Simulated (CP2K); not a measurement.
**[CH4BCl2]− (SMILES C[BH-](Cl)Cl) at GFN1-xTB**

What is the vertical ionisation energy of [CH4BCl2]− at GFN1-xTB? The job is set up through an ASE script.

The calculation is run with CP2K 2026.2.

## Step 1: Starting point

[CH4BCl2]−: 8 atoms, total charge -1, spin state singlet. SMILES: `C[BH-](Cl)Cl`. The shape is that of a GFN2-xTB optimisation.

Bond lengths: C1–B2 1.622 Å, B2–Cl3 1.877 Å, B2–Cl4 1.873 Å, C1–H5 1.091 Å, C1–H6 1.091 Å, C1–H7 1.090 Å, B2–H8 1.196 Å. Some angles: C1–B2–Cl3 109.2°, C1–B2–Cl4 109.2°, Cl3–B2–Cl4 108.1°, C1–B2–H8 115.4°, Cl3–B2–H8 107.3°, Cl4–B2–H8 107.4°, B2–C1–H5 111.1°, B2–C1–H6 111.0°, B2–C1–H7 112.2°, H5–C1–H6 107.5°.

## Step 2: Energy and forces at GFN1-xTB

Contents of molecule.xyz:

```xyz
8

C      0.065740     0.882300     0.005200
B     -0.213660    -0.714990     0.041560
Cl     0.968150    -1.520830     1.256410
Cl     0.113540    -1.437760    -1.655230
H     -0.600340     1.381010    -0.701090
H     -0.100030     1.330850     0.986080
H      1.088390     1.114590    -0.291780
H     -1.321790    -1.035180     0.358850
```

Contents of run.py:

```python
import numpy as np
from ase.io import read
from ase.calculators.cp2k import CP2K

atoms = read("molecule.xyz")
atoms.set_cell([12.4, 12.9, 12.9])
atoms.center()
template = """
&FORCE_EVAL
  METHOD QS
  &DFT
    CHARGE -1
    &QS
      METHOD XTB
      EPS_DEFAULT 1.0E-10
      &XTB
        GFN_TYPE TBLITE
        &TBLITE
          METHOD GFN1
        &END TBLITE
        CHECK_ATOMIC_CHARGES F
      &END XTB
    &END QS
    ! no periodic images
    &POISSON
      PERIODIC NONE
      POISSON_SOLVER ANALYTIC
    &END POISSON
    &SCF
      SCF_GUESS ATOMIC
      EPS_SCF 1.0E-06
      MAX_SCF 150
      ADDED_MOS 4
      &DIAGONALIZATION
        ALGORITHM STANDARD
      &END DIAGONALIZATION
      &MIXING
        METHOD DIRECT_P_MIXING
        ALPHA 0.4
      &END MIXING
      &SMEAR ON
        METHOD FERMI_DIRAC
        ELECTRONIC_TEMPERATURE [K] 300
      &END SMEAR
    &END SCF
    ! extra output
    &PRINT
      &MOMENTS
        PERIODIC F
        REFERENCE COM
        MAX_MOMENT 1
      &END MOMENTS
      &MO ON
        ENERGIES T
        OCCUPATION_NUMBERS T
        NDIGITS 6
        &EACH
          QS_SCF 0
        &END EACH
        ADD_LAST NUMERIC
      &END MO
      &HIRSHFELD OFF
      &END HIRSHFELD
    &END PRINT
  &END DFT
  ! structure
  &SUBSYS
  &END SUBSYS
&END FORCE_EVAL
"""
cp2k = CP2K(command="cp2k.psmp -s", label="job", inp=template, basis_set=None, basis_set_file=None, potential_file=None, pseudo_potential=None, xc=None, cutoff=None, max_scf=None, charge=None, uks=False,
            force_eval_method=None, print_level="LOW", poisson_solver=None, stress_tensor=False)
atoms.calc = cp2k
e = atoms.get_potential_energy()
f = atoms.get_forces()
print(f"energy = {e:.6f} eV")
print("forces (eV/angstrom):")
for s, v in zip(atoms.get_chemical_symbols(), f):
    print(f"{s:2s} {v[0]:10.5f} {v[1]:10.5f} {v[2]:10.5f}")
```

The run is started by

```bash
$ OMP_NUM_THREADS=1 python run.py
```

The program printed:

```text
energy = -395.028588 eV
forces (eV/angstrom):
C    -0.06524   -0.20756    0.01286
B    -0.44042    0.76729    0.17487
Cl    0.56066   -0.31254    0.54142
Cl    0.18092   -0.29301   -0.80672
H    -0.06024   -0.01121   -0.04160
H    -0.02554   -0.00696    0.07021
H     0.08145   -0.02137   -0.02191
H    -0.23160    0.08536    0.07087
```

job.out, cut to the lines that bear on the results:

```text
CP2K| version string:                                       CP2K version 2026.2
[...]
 GLOBAL| Method name                                                        CP2K
[...]
 GLOBAL| Run type                                                   ENERGY_FORCE
[...]
 *** WARNING in qs_kind_types.F:2330 :: Information provided in the input ***
 *** file regarding BASIS for KIND <C> will be ignored!                   ***
 *** WARNING in qs_kind_types.F:2330 :: Information provided in the input ***
 *** file regarding BASIS for KIND <B> will be ignored!                   ***
 *** WARNING in qs_kind_types.F:2330 :: Information provided in the input ***
 *** file regarding BASIS for KIND <Cl> will be ignored!                  ***
 *** WARNING in qs_kind_types.F:2330 :: Information provided in the input ***
 *** file regarding BASIS for KIND <H> will be ignored!                   ***
[...]
                             - Atoms:                                          8
[...]
                             - Spherical basis functions:                     34
[...]
 Number of electrons:                                                         26
[...]
  *** SCF run converged in    10 steps ***
[...]
  Fermi energy:                                                 0.01004676150284
[...]
 TB_DIPOLE| Moment [Debye]         -0.14809880       0.84452447       0.04797247
 TB_DIPOLE| Derivative [a.u.]       0.00000000       0.00000000       0.00000000
[...]
 ENERGY| Total FORCE_EVAL ( QS ) energy [hartree]            -14.517034128468097
[...]
```

Wall time 2.2 s (1 thread of Intel Xeon Platinum 8375C at 2.90GHz (Ice Lake), shared host); peak memory 0.19 GiB.

## Step 3: Doublet neutral CH4BCl2, same level

molecule.xyz is that of step 2.

Contents of cp2k_ase.py:

```python
import numpy as np
from ase.io import read
from ase.calculators.cp2k import CP2K

atoms = read("molecule.xyz")
atoms.set_cell([12.4, 12.9, 12.9])
atoms.center()
template = """
&FORCE_EVAL
   METHOD QUICKSTEP
   &DFT
      MULTIPLICITY 2
      UNRESTRICTED_KOHN_SHAM T
      &QS
         METHOD XTB
         EPS_DEFAULT 1.0E-10
         &XTB
            GFN_TYPE TBLITE
            &TBLITE
               METHOD GFN1
            &END TBLITE
            CHECK_ATOMIC_CHARGES F
         &END XTB
      &END QS
      &POISSON
         PERIODIC NONE
         POISSON_SOLVER ANALYTIC
      &END POISSON
      &SCF
         SCF_GUESS ATOMIC
         EPS_SCF 1.0E-06
         MAX_SCF 150
         ADDED_MOS 4
         &DIAGONALIZATION
            ALGORITHM STANDARD
         &END DIAGONALIZATION
         &MIXING
            METHOD DIRECT_P_MIXING
            ALPHA 0.4
         &END MIXING
      &END SCF
      &PRINT
         &MOMENTS
            PERIODIC F
            REFERENCE COM
            MAX_MOMENT 1
         &END MOMENTS
         &MO ON
            ENERGIES T
            OCCUPATION_NUMBERS T
            NDIGITS 6
            &EACH
               QS_SCF 0
            &END EACH
            ADD_LAST NUMERIC
         &END MO
         &HIRSHFELD OFF
         &END HIRSHFELD
      &END PRINT
   &END DFT
   &SUBSYS
   &END SUBSYS
&END FORCE_EVAL
"""
calculator = CP2K(command="cp2k.psmp -s", label="qs", inp=template, basis_set=None, basis_set_file=None, potential_file=None, pseudo_potential=None, xc=None, cutoff=None, max_scf=None, charge=None, uks=False,
            force_eval_method=None, print_level="LOW", poisson_solver=None, stress_tensor=False)
atoms.calc = calculator
e = atoms.get_potential_energy()
f = atoms.get_forces()
print(f"energy = {e:.6f} eV")
print("forces (eV/angstrom):")
for s, v in zip(atoms.get_chemical_symbols(), f):
    print(f"{s:2s} {v[0]:10.5f} {v[1]:10.5f} {v[2]:10.5f}")
```

The run is started by

```bash
$ OMP_NUM_THREADS=1 python cp2k_ase.py
```

The program printed:

```text
energy = -385.719741 eV
forces (eV/angstrom):
C    -0.49736    0.37546    0.15555
B     1.72301   -0.31155   -0.49194
Cl   -0.54044    0.16870   -0.17960
Cl   -0.34996    0.13500    0.41939
H    -0.01952   -0.10594    0.01323
H    -0.02348   -0.09928   -0.00251
H    -0.02986   -0.30023    0.00269
H    -0.26239    0.13785    0.08318
```

qs.out, cut to the lines that bear on the results:

```text
CP2K| version string:                                       CP2K version 2026.2
[...]
 GLOBAL| Method name                                                        CP2K
[...]
 GLOBAL| Run type                                                   ENERGY_FORCE
[...]
 *** WARNING in qs_kind_types.F:2330 :: Information provided in the input ***
 *** file regarding BASIS for KIND <C> will be ignored!                   ***
 *** WARNING in qs_kind_types.F:2330 :: Information provided in the input ***
 *** file regarding BASIS for KIND <B> will be ignored!                   ***
 *** WARNING in qs_kind_types.F:2330 :: Information provided in the input ***
 *** file regarding BASIS for KIND <Cl> will be ignored!                  ***
 *** WARNING in qs_kind_types.F:2330 :: Information provided in the input ***
 *** file regarding BASIS for KIND <H> will be ignored!                   ***
[...]
                             - Atoms:                                          8
[...]
                             - Spherical basis functions:                     34
[...]
 Number of electrons:                                                         13
[...]
  *** SCF run converged in    12 steps ***
[...]
  Fermi energy:                                                -0.44391833892879
[...]
 TB_DIPOLE| Moment [Debye]         -1.07104388       1.19083800       0.33559674
 TB_DIPOLE| Derivative [a.u.]       0.00000000       0.00000000       0.00000000
[...]
 ENERGY| Total FORCE_EVAL ( QS ) energy [hartree]            -14.174940285176282
[...]
```

It took 1.7 s on 1 thread of Intel Xeon Platinum 8375C at 2.90GHz (Ice Lake), shared host; peak memory 0.19 GiB.

## Step 4: Summary of results

At GFN1-xTB:

| quantity | value |
| --- | --- |
| singlet [CH4BCl2]−: total energy | -14.51703 Eh |
| singlet [CH4BCl2]−: HOMO energy | -6.67 eV |
| singlet [CH4BCl2]−: LUMO energy | 1.17 eV |
| singlet [CH4BCl2]−: HOMO–LUMO gap | 7.84 eV |
| doublet neutral CH4BCl2: total energy | -14.17494 Eh |
| doublet neutral CH4BCl2: dipole moment (from atomic charges alone) | 1.64 D |
| doublet neutral CH4BCl2: HOMO energy (highest over α and β) | -12.24 eV |
| doublet neutral CH4BCl2: LUMO energy (lowest over α and β) | -11.92 eV |
| vertical detachment energy (to the doublet neutral) | 9.309 eV |

What this shows: The vertical ionisation energy comes to 9.31 eV (215 kcal/mol). xTB total energies overstate such differences by several eV unless an empirical shift is taken off; none is applied here. The dipole (doublet neutral CH4BCl2) comes from point charges on the atoms alone, without atomic dipoles, so it is partial.
